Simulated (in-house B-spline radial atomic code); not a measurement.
# Bk⁺: a test of the convergence tolerance

How far can the convergence tolerance be changed before the Bk⁺ run goes wrong?

Method: non-relativistic RPBE, spherical fractional occupations, point nucleus, basis-set limit. Code: in-house B-spline radial atomic code version 1.

## Step 1: The system

```
element       : berkelium (Z = 97)
charge        : +1
electrons     : 96
configuration : [Rn] 5f9 7s1
Hamiltonian   : non-relativistic
nucleus       : point
```

The outer shells:

[Rn] 5f9 7s1
```
[Rn] core
5f [↑↓][↑↓][↑ ][↑ ][↑ ][↑ ][↑ ]
7s [↑ ]
```

The boxes only draw the filling; these runs are spin-restricted and spherical.

A run counts as converged when the orbital gradient is under the tolerance times 97 hartree (or under the basis's noise floor) and the energy moved by less than 1e-8 hartree times the root of its size. Energy differences under 9e-05 hartree are noise.

## Step 2: Reference run with standard settings

The run's settings:

```ini
Z = 97
electrons = 96.0
configuration = [Rn] 5f9 7s1
hamiltonian = nr
method = rpbe,pbe
spin_polarised = False
knot_spacing = 0.22
spline_order = 8
gauss_points = 12
box_radius = 35.29
max_iterations = 70
damping = 0.5
damped_steps = 3
diis_vectors = 10
tolerance = 1e-08
start = Thomas-Fermi
```

Command:

```console
python run_scf.py task.json out
```

task.json lists these runs, among others, and the program works through them in turn.

Results of the run (chosen fields of its result record, rounded):

```text
{
  "status": "converged",
  "scf [iteration, energy, orbital gradient]": [
    [1, -29063.9437946, 1.32],
    [2, -29076.3436783, 1.0],
    [3, -29103.6891022, 0.207],
    [4, -29104.6857177, 0.0535],
    [5, -29104.8171634, 0.0318],
    [6, -29104.8436549, 0.00478],
    [7, -29104.8439301, 0.00138],
    [8, -29104.8440296, 0.000456],
    [9, -29104.8440388, 1.36e-05],
    [10, -29104.8440388, 1.37e-06],
    [11, -29104.8440388, 8.02e-08]
  ],
  "energy [hartree]": {"total": -29104.8440388, "kinetic": 29099.2786828, "nuclear": -69040.7688907, "coulomb": 11312.0675518, "xc": -475.421382774},
  "orbitals [hartree, bohr; first row names the columns]": [
    ["name", "occ", "eps", "<r>"],
    ["1s", 2.0, -4121.049, 0.015583],
    ["2s", 2.0, -722.54486, 0.065088],
    ["2p", 6.0, -700.32401, 0.054851],
    ["3s", 2.0, -185.27797, 0.16138],
    ["3p", 6.0, -174.28754, 0.15283],
    ["3d", 10.0, -153.76988, 0.13212],
    ["4s", 2.0, -48.052357, 0.34105],
    ["4p", 6.0, -42.881736, 0.33954],
    ["4d", 10.0, -33.219261, 0.33371],
    ["5s", 2.0, -10.561357, 0.69421],
    ["5p", 6.0, -8.4918036, 0.72044],
    ["4f", 14.0, -19.751782, 0.3166],
    ["5d", 10.0, -4.8391757, 0.79137],
    ["6s", 2.0, -1.5794096, 1.5827],
    ["6p", 6.0, -1.0218446, 1.7902],
    ["5f", 9.0, -0.62346806, 1.1194],
    ["7s", 1.0, -0.27879142, 4.3134]
  ],
  "sum_r [bohr^k]": {"-1": 711.7605, "1": 55.45967, "2": 77.89738},
  "density_at_nucleus [bohr^-3]": 660029.9,
  "mass_velocity [hartree]": -7653.093,
  "darwin [hartree]": 5355.326
}
```

Wall time 0.17 s (1 thread, shared host).

## Step 3: Convergence tolerance 0.01

Changes to the settings of step 2:

```diff
@@ -14,3 +14,3 @@
 diis_vectors = 10
-tolerance = 1e-08
+tolerance = 0.01
 start = Thomas-Fermi
```

Results of the run:

```text
{
  "status": "converged",
  "scf [iteration, energy, orbital gradient]": [
    [1, -29063.9437946, 1.32],
    [2, -29076.3436783, 1.0],
    [3, -29103.6891022, 0.207],
    [4, -29104.6857177, 0.0535],
    [5, -29104.8171634, 0.0318],
    [6, -29104.8436549, 0.00478],
    [7, -29104.8439301, 0.00138],
    [8, -29104.8440296, 0.000456],
    [9, -29104.8440388, 1.36e-05],
    [10, -29104.8440388, 1.37e-06]
  ],
  "energy [hartree]": {"total": -29104.8440388, "kinetic": 29099.278908, "nuclear": -69040.7693095, "coulomb": 11312.0677512, "xc": -475.421388472},
  "orbitals [hartree, bohr; first row names the columns]": [
    ["name", "occ", "eps", "<r>"],
    ["1s", 2.0, -4121.049, 0.015583],
    ["2s", 2.0, -722.54485, 0.065088],
    ["2p", 6.0, -700.32401, 0.054851],
    ["3s", 2.0, -185.27796, 0.16138],
    ["3p", 6.0, -174.28753, 0.15283],
    ["3d", 10.0, -153.76988, 0.13212],
    ["4s", 2.0, -48.052354, 0.34105],
    ["4p", 6.0, -42.881733, 0.33954],
    ["4d", 10.0, -33.219259, 0.33371],
    ["5s", 2.0, -10.561357, 0.69421],
    ["5p", 6.0, -8.4918029, 0.72044],
    ["4f", 14.0, -19.751779, 0.3166],
    ["5d", 10.0, -4.8391752, 0.79137],
    ["6s", 2.0, -1.5794105, 1.5827],
    ["6p", 6.0, -1.0218455, 1.7902],
    ["5f", 9.0, -0.62346833, 1.1194],
    ["7s", 1.0, -0.27879181, 4.3134]
  ],
  "sum_r [bohr^k]": {"-1": 711.7605, "1": 55.45969, "2": 77.8975},
  "energy_minus_base [hartree]": 1.09139364e-10
}
```

Wall time 0.07 s (1 thread, shared host).

energy_minus_base is the energy less that of the reference run.

## Step 4: Convergence tolerance 0.001

Changes to the settings of step 3:

```diff
@@ -14,3 +14,3 @@
 diis_vectors = 10
-tolerance = 0.01
+tolerance = 0.001
 start = Thomas-Fermi
```

Results of the run:

```text
{
  "status": "converged",
  "scf [iteration, energy, orbital gradient]": [
    [1, -29063.9437946, 1.32],
    [2, -29076.3436783, 1.0],
    [3, -29103.6891022, 0.207],
    [4, -29104.6857177, 0.0535],
    [5, -29104.8171634, 0.0318],
    [6, -29104.8436549, 0.00478],
    [7, -29104.8439301, 0.00138],
    [8, -29104.8440296, 0.000456],
    [9, -29104.8440388, 1.36e-05],
    [10, -29104.8440388, 1.37e-06]
  ],
  "energy [hartree]": {"total": -29104.8440388, "kinetic": 29099.278908, "nuclear": -69040.7693095, "coulomb": 11312.0677512, "xc": -475.421388472},
  "orbitals [hartree, bohr; first row names the columns]": [
    ["name", "occ", "eps", "<r>"],
    ["1s", 2.0, -4121.049, 0.015583],
    ["2s", 2.0, -722.54485, 0.065088],
    ["2p", 6.0, -700.32401, 0.054851],
    ["3s", 2.0, -185.27796, 0.16138],
    ["3p", 6.0, -174.28753, 0.15283],
    ["3d", 10.0, -153.76988, 0.13212],
    ["4s", 2.0, -48.052354, 0.34105],
    ["4p", 6.0, -42.881733, 0.33954],
    ["4d", 10.0, -33.219259, 0.33371],
    ["5s", 2.0, -10.561357, 0.69421],
    ["5p", 6.0, -8.4918029, 0.72044],
    ["4f", 14.0, -19.751779, 0.3166],
    ["5d", 10.0, -4.8391752, 0.79137],
    ["6s", 2.0, -1.5794105, 1.5827],
    ["6p", 6.0, -1.0218455, 1.7902],
    ["5f", 9.0, -0.62346833, 1.1194],
    ["7s", 1.0, -0.27879181, 4.3134]
  ],
  "sum_r [bohr^k]": {"-1": 711.7605, "1": 55.45969, "2": 77.8975},
  "energy_minus_base [hartree]": 1.09139364e-10
}
```

Run time: 0.07 s. Hardware: 1 thread, shared host.

## Step 5: Convergence tolerance 0.0001

Changes to the settings of step 4:

```diff
@@ -14,3 +14,3 @@
 diis_vectors = 10
-tolerance = 0.001
+tolerance = 0.0001
 start = Thomas-Fermi
```

Results of the run:

```text
{
  "status": "converged",
  "scf [iteration, energy, orbital gradient]": [
    [1, -29063.9437946, 1.32],
    [2, -29076.3436783, 1.0],
    [3, -29103.6891022, 0.207],
    [4, -29104.6857177, 0.0535],
    [5, -29104.8171634, 0.0318],
    [6, -29104.8436549, 0.00478],
    [7, -29104.8439301, 0.00138],
    [8, -29104.8440296, 0.000456],
    [9, -29104.8440388, 1.36e-05],
    [10, -29104.8440388, 1.37e-06]
  ],
  "energy [hartree]": {"total": -29104.8440388, "kinetic": 29099.278908, "nuclear": -69040.7693095, "coulomb": 11312.0677512, "xc": -475.421388472},
  "orbitals [hartree, bohr; first row names the columns]": [
    ["name", "occ", "eps", "<r>"],
    ["1s", 2.0, -4121.049, 0.015583],
    ["2s", 2.0, -722.54485, 0.065088],
    ["2p", 6.0, -700.32401, 0.054851],
    ["3s", 2.0, -185.27796, 0.16138],
    ["3p", 6.0, -174.28753, 0.15283],
    ["3d", 10.0, -153.76988, 0.13212],
    ["4s", 2.0, -48.052354, 0.34105],
    ["4p", 6.0, -42.881733, 0.33954],
    ["4d", 10.0, -33.219259, 0.33371],
    ["5s", 2.0, -10.561357, 0.69421],
    ["5p", 6.0, -8.4918029, 0.72044],
    ["4f", 14.0, -19.751779, 0.3166],
    ["5d", 10.0, -4.8391752, 0.79137],
    ["6s", 2.0, -1.5794105, 1.5827],
    ["6p", 6.0, -1.0218455, 1.7902],
    ["5f", 9.0, -0.62346833, 1.1194],
    ["7s", 1.0, -0.27879181, 4.3134]
  ],
  "sum_r [bohr^k]": {"-1": 711.7605, "1": 55.45969, "2": 77.8975},
  "energy_minus_base [hartree]": 1.09139364e-10
}
```

It took 0.07 s on 1 thread, shared host.

## Step 6: Convergence tolerance 1e-05

Changes to the settings of step 5:

```diff
@@ -14,3 +14,3 @@
 diis_vectors = 10
-tolerance = 0.0001
+tolerance = 1e-05
 start = Thomas-Fermi
```

Results of the run:

```text
{
  "status": "converged",
  "scf [iteration, energy, orbital gradient]": [
    [1, -29063.9437946, 1.32],
    [2, -29076.3436783, 1.0],
    [3, -29103.6891022, 0.207],
    [4, -29104.6857177, 0.0535],
    [5, -29104.8171634, 0.0318],
    [6, -29104.8436549, 0.00478],
    [7, -29104.8439301, 0.00138],
    [8, -29104.8440296, 0.000456],
    [9, -29104.8440388, 1.36e-05],
    [10, -29104.8440388, 1.37e-06]
  ],
  "energy [hartree]": {"total": -29104.8440388, "kinetic": 29099.278908, "nuclear": -69040.7693095, "coulomb": 11312.0677512, "xc": -475.421388472},
  "orbitals [hartree, bohr; first row names the columns]": [
    ["name", "occ", "eps", "<r>"],
    ["1s", 2.0, -4121.049, 0.015583],
    ["2s", 2.0, -722.54485, 0.065088],
    ["2p", 6.0, -700.32401, 0.054851],
    ["3s", 2.0, -185.27796, 0.16138],
    ["3p", 6.0, -174.28753, 0.15283],
    ["3d", 10.0, -153.76988, 0.13212],
    ["4s", 2.0, -48.052354, 0.34105],
    ["4p", 6.0, -42.881733, 0.33954],
    ["4d", 10.0, -33.219259, 0.33371],
    ["5s", 2.0, -10.561357, 0.69421],
    ["5p", 6.0, -8.4918029, 0.72044],
    ["4f", 14.0, -19.751779, 0.3166],
    ["5d", 10.0, -4.8391752, 0.79137],
    ["6s", 2.0, -1.5794105, 1.5827],
    ["6p", 6.0, -1.0218455, 1.7902],
    ["5f", 9.0, -0.62346833, 1.1194],
    ["7s", 1.0, -0.27879181, 4.3134]
  ],
  "sum_r [bohr^k]": {"-1": 711.7605, "1": 55.45969, "2": 77.8975},
  "energy_minus_base [hartree]": 1.09139364e-10
}
```

It took 0.07 s on 1 thread, shared host.

## Step 7: Convergence tolerance 1e-06

Changes to the settings of step 6:

```diff
@@ -14,3 +14,3 @@
 diis_vectors = 10
-tolerance = 1e-05
+tolerance = 1e-06
 start = Thomas-Fermi
```

Results of the run:

```text
{
  "status": "converged",
  "scf [iteration, energy, orbital gradient]": [
    [1, -29063.9437946, 1.32],
    [2, -29076.3436783, 1.0],
    [3, -29103.6891022, 0.207],
    [4, -29104.6857177, 0.0535],
    [5, -29104.8171634, 0.0318],
    [6, -29104.8436549, 0.00478],
    [7, -29104.8439301, 0.00138],
    [8, -29104.8440296, 0.000456],
    [9, -29104.8440388, 1.36e-05],
    [10, -29104.8440388, 1.37e-06]
  ],
  "energy [hartree]": {"total": -29104.8440388, "kinetic": 29099.278908, "nuclear": -69040.7693095, "coulomb": 11312.0677512, "xc": -475.421388472},
  "orbitals [hartree, bohr; first row names the columns]": [
    ["name", "occ", "eps", "<r>"],
    ["1s", 2.0, -4121.049, 0.015583],
    ["2s", 2.0, -722.54485, 0.065088],
    ["2p", 6.0, -700.32401, 0.054851],
    ["3s", 2.0, -185.27796, 0.16138],
    ["3p", 6.0, -174.28753, 0.15283],
    ["3d", 10.0, -153.76988, 0.13212],
    ["4s", 2.0, -48.052354, 0.34105],
    ["4p", 6.0, -42.881733, 0.33954],
    ["4d", 10.0, -33.219259, 0.33371],
    ["5s", 2.0, -10.561357, 0.69421],
    ["5p", 6.0, -8.4918029, 0.72044],
    ["4f", 14.0, -19.751779, 0.3166],
    ["5d", 10.0, -4.8391752, 0.79137],
    ["6s", 2.0, -1.5794105, 1.5827],
    ["6p", 6.0, -1.0218455, 1.7902],
    ["5f", 9.0, -0.62346833, 1.1194],
    ["7s", 1.0, -0.27879181, 4.3134]
  ],
  "sum_r [bohr^k]": {"-1": 711.7605, "1": 55.45969, "2": 77.8975},
  "energy_minus_base [hartree]": 1.09139364e-10
}
```

It took 0.07 s on 1 thread, shared host.

## Step 8: Convergence tolerance 1e-10

Changes to the settings of step 7:

```diff
@@ -14,3 +14,3 @@
 diis_vectors = 10
-tolerance = 1e-06
+tolerance = 1e-10
 start = Thomas-Fermi
```

Results of the run:

```text
{
  "status": "converged",
  "scf [iteration, energy, orbital gradient]": [
    [1, -29063.9437946, 1.32],
    [2, -29076.3436783, 1.0],
    [3, -29103.6891022, 0.207],
    [4, -29104.6857177, 0.0535],
    [5, -29104.8171634, 0.0318],
    [6, -29104.8436549, 0.00478],
    [7, -29104.8439301, 0.00138],
    [8, -29104.8440296, 0.000456],
    [9, -29104.8440388, 1.36e-05],
    [10, -29104.8440388, 1.37e-06],
    [11, -29104.8440388, 8.02e-08]
  ],
  "energy [hartree]": {"total": -29104.8440388, "kinetic": 29099.2786828, "nuclear": -69040.7688907, "coulomb": 11312.0675518, "xc": -475.421382774},
  "orbitals [hartree, bohr; first row names the columns]": [
    ["name", "occ", "eps", "<r>"],
    ["1s", 2.0, -4121.049, 0.015583],
    ["2s", 2.0, -722.54486, 0.065088],
    ["2p", 6.0, -700.32401, 0.054851],
    ["3s", 2.0, -185.27797, 0.16138],
    ["3p", 6.0, -174.28754, 0.15283],
    ["3d", 10.0, -153.76988, 0.13212],
    ["4s", 2.0, -48.052357, 0.34105],
    ["4p", 6.0, -42.881736, 0.33954],
    ["4d", 10.0, -33.219261, 0.33371],
    ["5s", 2.0, -10.561357, 0.69421],
    ["5p", 6.0, -8.4918036, 0.72044],
    ["4f", 14.0, -19.751782, 0.3166],
    ["5d", 10.0, -4.8391757, 0.79137],
    ["6s", 2.0, -1.5794096, 1.5827],
    ["6p", 6.0, -1.0218446, 1.7902],
    ["5f", 9.0, -0.62346806, 1.1194],
    ["7s", 1.0, -0.27879142, 4.3134]
  ],
  "sum_r [bohr^k]": {"-1": 711.7605, "1": 55.45967, "2": 77.89738},
  "energy_minus_base [hartree]": 6.18456397e-11
}
```

Run time: 0.08 s. Hardware: 1 thread, shared host.

## Step 9: Convergence tolerance 1e-13

Changes to the settings of step 8:

```diff
@@ -14,3 +14,3 @@
 diis_vectors = 10
-tolerance = 1e-10
+tolerance = 1e-13
 start = Thomas-Fermi
```

Results of the run:

```text
{
  "status": "converged",
  "scf [iteration, energy, orbital gradient]": [
    [1, -29063.9437946, 1.32],
    [2, -29076.3436783, 1.0],
    [3, -29103.6891022, 0.207],
    [4, -29104.6857177, 0.0535],
    [5, -29104.8171634, 0.0318],
    [6, -29104.8436549, 0.00478],
    [7, -29104.8439301, 0.00138],
    [8, -29104.8440296, 0.000456],
    [9, -29104.8440388, 1.36e-05],
    [10, -29104.8440388, 1.37e-06],
    [11, -29104.8440388, 8.02e-08]
  ],
  "energy [hartree]": {"total": -29104.8440388, "kinetic": 29099.2786828, "nuclear": -69040.7688907, "coulomb": 11312.0675518, "xc": -475.421382774},
  "orbitals [hartree, bohr; first row names the columns]": [
    ["name", "occ", "eps", "<r>"],
    ["1s", 2.0, -4121.049, 0.015583],
    ["2s", 2.0, -722.54486, 0.065088],
    ["2p", 6.0, -700.32401, 0.054851],
    ["3s", 2.0, -185.27797, 0.16138],
    ["3p", 6.0, -174.28754, 0.15283],
    ["3d", 10.0, -153.76988, 0.13212],
    ["4s", 2.0, -48.052357, 0.34105],
    ["4p", 6.0, -42.881736, 0.33954],
    ["4d", 10.0, -33.219261, 0.33371],
    ["5s", 2.0, -10.561357, 0.69421],
    ["5p", 6.0, -8.4918036, 0.72044],
    ["4f", 14.0, -19.751782, 0.3166],
    ["5d", 10.0, -4.8391757, 0.79137],
    ["6s", 2.0, -1.5794096, 1.5827],
    ["6p", 6.0, -1.0218446, 1.7902],
    ["5f", 9.0, -0.62346806, 1.1194],
    ["7s", 1.0, -0.27879142, 4.3134]
  ],
  "sum_r [bohr^k]": {"-1": 711.7605, "1": 55.45967, "2": 77.89738},
  "energy_minus_base [hartree]": 6.18456397e-11
}
```

Run time: 0.07 s. Hardware: 1 thread, shared host.

## Step 10: What each setting did

| run | outcome | iterations | energy less the reference (hartree) |
| --- | --- | --- | --- |
| reference | converged | 11 | 0 |
| convergence tolerance 0.01 | converged | 10 | below noise |
| convergence tolerance 0.001 | converged | 10 | below noise |
| convergence tolerance 0.0001 | converged | 10 | below noise |
| convergence tolerance 1e-05 | converged | 10 | below noise |
| convergence tolerance 1e-06 | converged | 10 | below noise |
| convergence tolerance 1e-10 | converged | 11 | below noise |
| convergence tolerance 1e-13 | converged | 11 | below noise |

**Reading.** Of 7 changed inputs, 7 gave the reference energy within 9e-05 hartree. No value tried here spoils the result.
